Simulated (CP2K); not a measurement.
**PM6 run of GaH2SF (SMILES [F][GaH][SH])**

What is the energy difference between two shapes of GaH2SF at PM6? 

Program for the calculation: CP2K 2026.2.

6 further runs of the same task are left out: 4 that didn't finish, 2 set aside as unsound or not needed.

## Step 1: The molecule

GaH2SF: 5 atoms, total charge 0, spin state singlet. SMILES: `[F][GaH][SH]`. The shape comes from GFN2-xTB, which is rough for such elements, and wasn't checked as a minimum. This is one conformer, not always the lowest.

Bond lengths: F1–Ga2 1.759 Å, Ga2–S3 2.216 Å, Ga2–H4 1.539 Å, S3–H5 1.332 Å. Angles: F1–Ga2–S3 111.8°, F1–Ga2–H4 110.2°, S3–Ga2–H4 138.0°, Ga2–S3–H5 88.2°.

## Step 2: Energy and gradient at PM6

Input file job.inp:

```
&GLOBAL
   PROJECT_NAME job
   RUN_TYPE ENERGY_FORCE
   PRINT_LEVEL MEDIUM
&END GLOBAL
&FORCE_EVAL
   METHOD QS
   &DFT
      &QS
         METHOD PM6
         EPS_DEFAULT 1.0E-10
         &SE
            &COULOMB
               CUTOFF [angstrom] 50
               RC_RANGE [angstrom] 0
            &END COULOMB
            &EXCHANGE
               CUTOFF [angstrom] 50
               RC_RANGE [angstrom] 0
            &END EXCHANGE
         &END SE
      &END QS
      &POISSON
         PERIODIC NONE
         POISSON_SOLVER ANALYTIC
      &END POISSON
      &SCF
         SCF_GUESS ATOMIC
         EPS_SCF 1.0E-07
         MAX_SCF 40
         &OT
            MINIMIZER DIIS
            PRECONDITIONER FULL_ALL
         &END OT
         &OUTER_SCF
            EPS_SCF 1.0E-07
            MAX_SCF 10
         &END OUTER_SCF
      &END SCF
      &PRINT
         &MOMENTS
            PERIODIC F
            REFERENCE COM
            MAX_MOMENT 1
         &END MOMENTS
         &MO_CUBES
            NLUMO 1
            NHOMO -1
            WRITE_CUBE F
         &END MO_CUBES
         &HIRSHFELD OFF
         &END HIRSHFELD
      &END PRINT
   &END DFT
   &SUBSYS
      &CELL
         ABC 12.9 13.2 11.9
         PERIODIC NONE
      &END CELL
      &COORD
         SCALED T
         F    0.38825736   0.52355076   0.57983151
         Ga   0.46607984   0.47260606   0.47244496
         S    0.61174264   0.55938485   0.45062815
         H    0.41288217   0.37953333   0.42016849
         H    0.58029302   0.62046667   0.53299622
      &END COORD
   &END SUBSYS
   &PRINT
      &FORCES ON
      &END FORCES
   &END PRINT
&END FORCE_EVAL
```

The run is started by

```sh
$ OMP_NUM_THREADS=1 cp2k.psmp -i job.inp -o job.out
```

Log:

```text
CP2K| version string:                                       CP2K version 2026.2
[...]
 GLOBAL| Method name                                                        CP2K
[...]
 GLOBAL| Run type                                                   ENERGY_FORCE
[...]
                             - Atoms:                                          5
[...]
                             - Spherical basis functions:                     19
[...]
 Number of electrons:                                                         18
[...]
     1 OT DIIS     0.15E+00    0.0     0.36159473       -24.7263645595 -2.47E+01
[...]
    12 OT DIIS     0.15E+00    0.0     0.00000005       -26.9631295118 -1.09E-12
  *** SCF run converged in    12 steps ***
  Core-core repulsion energy [eV]:                            598.62932797275676
  Core Hamiltonian energy [eV]:                             -1193.85171473068704
  Two-electron integral energy [eV]:                         -276.96336072288528
  Electronic energy [eV]:                                   -1332.33339509212988
  Total energy [eV]:                                         -733.70406711937301
  Atomic reference energy [eV]:                               730.63438661024929
  Heat of formation [kcal/mol]:                               -70.78851981785756
[...]
 SE_DIPOLE| Moment [Debye]         -0.96220228       0.81949993       1.38608604
 SE_DIPOLE| Derivative [a.u.]       0.00000000       0.00000000       0.00000000
 *** WARNING in qs_scf_post_se.F:140 :: Printing of MO cube files not ***
 *** implemented for Semi-Empirical method.                           ***
 ENERGY| Total FORCE_EVAL ( QS ) energy [hartree]            -26.963129511790683
 FORCES| Atomic forces [hartree/bohr]
 FORCES|   Atom     x               y               z               |f|
 FORCES|      1  1.46049767E-03  4.34680065E-03  2.82671641E-03   5.38684091E-03
 FORCES|      2 -1.09969159E-02 -2.63056406E-02 -1.57209148E-02   3.25586556E-02
 FORCES|      3 -1.02375088E-02 -1.21550697E-02 -3.81529140E-03   1.63434621E-02
 FORCES|      4  1.23894163E-02  1.60265952E-02  5.77613743E-03   2.10644998E-02
 FORCES|      5  7.38451081E-03  1.80873144E-02  1.09333524E-02   2.23879462E-02
 FORCES| Sum    -4.71844785E-16 -2.77555756E-17 -3.05311332E-16
 FORCES| Total atomic force                                       5.62692530E-16
[...]
```

Wall time 2.3 s (1 thread of Intel Xeon Platinum 8259CL at 2.50GHz (Skylake/Cascade Lake), shared host); peak memory 0.19 GiB.

## Step 3: The distorted shape

Input file qs.inp:

```
&GLOBAL
  PROJECT qs
  RUN_TYPE ENERGY_FORCE
  PRINT_LEVEL MEDIUM
&END
&FORCE_EVAL
  METHOD Quickstep
  &DFT
    CHARGE 0
    MULTIPLICITY 1
    &QS
      METHOD PM6
      EPS_DEFAULT 1.0E-10
      &SE
        &COULOMB
          CUTOFF [angstrom] 50
          RC_RANGE [angstrom] 0
        &END
        &EXCHANGE
          CUTOFF [angstrom] 50
          RC_RANGE [angstrom] 0
        &END
      &END
    &END
    &POISSON
      PERIODIC NONE
      POISSON_SOLVER ANALYTIC
    &END
    &SCF
      SCF_GUESS ATOMIC
      EPS_SCF 1.0E-07
      MAX_SCF 40
      &OT ON
        MINIMIZER DIIS
        PRECONDITIONER FULL_ALL
      &END
      &OUTER_SCF
        EPS_SCF 1.0E-07
        MAX_SCF 10
      &END
    &END
    &PRINT
      &MOMENTS
        PERIODIC F
        REFERENCE COM
        MAX_MOMENT 1
      &END
      &MO_CUBES
        NLUMO 1
        NHOMO -1
        WRITE_CUBE F
      &END
      &HIRSHFELD OFF
      &END
    &END
  &END
  &SUBSYS
    &CELL
      ABC [angstrom] 12.8 13.1 11.8
      PERIODIC NONE
    &END
    &COORD
      SCALED T
      F    0.38886539   0.52048805   0.57828678
      Ga   0.47099844   0.47469950   0.48495169
      S    0.61113461   0.56531943   0.45391576
      H    0.41416289   0.38035431   0.42171322
      H    0.58900820   0.61964569   0.53961890
    &END
  &END
  &PRINT
    &FORCES ON
    &END
  &END
&END
```

The run is started by

```sh
$ OMP_NUM_THREADS=1 cp2k.psmp qs.inp > qs.out
```

Log:

```text
CP2K| version string:                                       CP2K version 2026.2
[...]
 GLOBAL| Method name                                                        CP2K
[...]
 GLOBAL| Run type                                                   ENERGY_FORCE
[...]
                             - Atoms:                                          5
[...]
                             - Spherical basis functions:                     19
[...]
 Number of electrons:                                                         18
[...]
     1 OT DIIS     0.15E+00    0.0     0.36353086       -24.6394002321 -2.46E+01
[...]
    13 OT DIIS     0.15E+00    0.0     0.00000005       -26.9425268689 -9.98E-13
  *** SCF run converged in    13 steps ***
  Core-core repulsion energy [eV]:                            611.36458360347899
  Core Hamiltonian energy [eV]:                             -1193.03195321090675
  Two-electron integral energy [eV]:                         -302.95214217498767
  Electronic energy [eV]:                                   -1344.50802429840064
  Total energy [eV]:                                         -733.14344069492154
  Atomic reference energy [eV]:                               730.63438661024929
  Heat of formation [kcal/mol]:                               -57.86016631665775
[...]
 SE_DIPOLE| Moment [Debye]         -0.96218936       0.74147499       0.96932573
 SE_DIPOLE| Derivative [a.u.]       0.00000000       0.00000000       0.00000000
 *** WARNING in qs_scf_post_se.F:140 :: Printing of MO cube files not ***
 *** implemented for Semi-Empirical method.                           ***
 ENERGY| Total FORCE_EVAL ( QS ) energy [hartree]            -26.942526868889217
 FORCES| Atomic forces [hartree/bohr]
 FORCES|   Atom     x               y               z               |f|
 FORCES|      1 -5.36869463E-02  3.76869799E-02  6.54910795E-02   9.26913057E-02
 FORCES|      2  1.77255441E-02 -8.10840885E-02 -8.99303655E-02   1.22377673E-01
 FORCES|      3  1.08135221E-02 -2.67844181E-02 -3.43332033E-02   4.48676516E-02
 FORCES|      4  2.43314344E-02  2.95947908E-02  1.74527984E-02   4.21007187E-02
 FORCES|      5  8.16445598E-04  4.05867359E-02  4.13196909E-02   5.79246629E-02
 FORCES| Sum     6.93889390E-17 -1.11022302E-16 -1.11022302E-16
 FORCES| Total atomic force                                       1.71658755E-16
[...]
```

Wall time 1.9 s (1 thread of Intel Xeon Platinum 8259CL at 2.50GHz (Skylake/Cascade Lake), shared host); peak memory 0.18 GiB.

## Step 4: What came out

Level: PM6.

| quantity | value |
| --- | --- |
| first shape: total energy | -26.96313 Eh |
| first shape: dipole moment | 1.88 D |
| first shape: heat of formation at this unrelaxed shape | -70.8 kcal/mol |
| first shape: largest force on an atom | 1.674 eV/Å |
| distorted shape: total energy | -26.94253 Eh |
| distorted shape: dipole moment | 1.55 D |
| distorted shape: heat of formation at this unrelaxed shape | -57.9 kcal/mol |
| distorted shape: largest force on an atom | 6.293 eV/Å |
| energy change with the atoms displaced | 0.561 eV |

In words: With the atoms displaced the energy rises by 0.56 eV (12.9 kcal/mol). The first shape isn't relaxed at this level, so the change isn't measured from a minimum. The largest force (first shape) is 1.67 eV/Å: the shape isn't a stationary point for this species at this level.
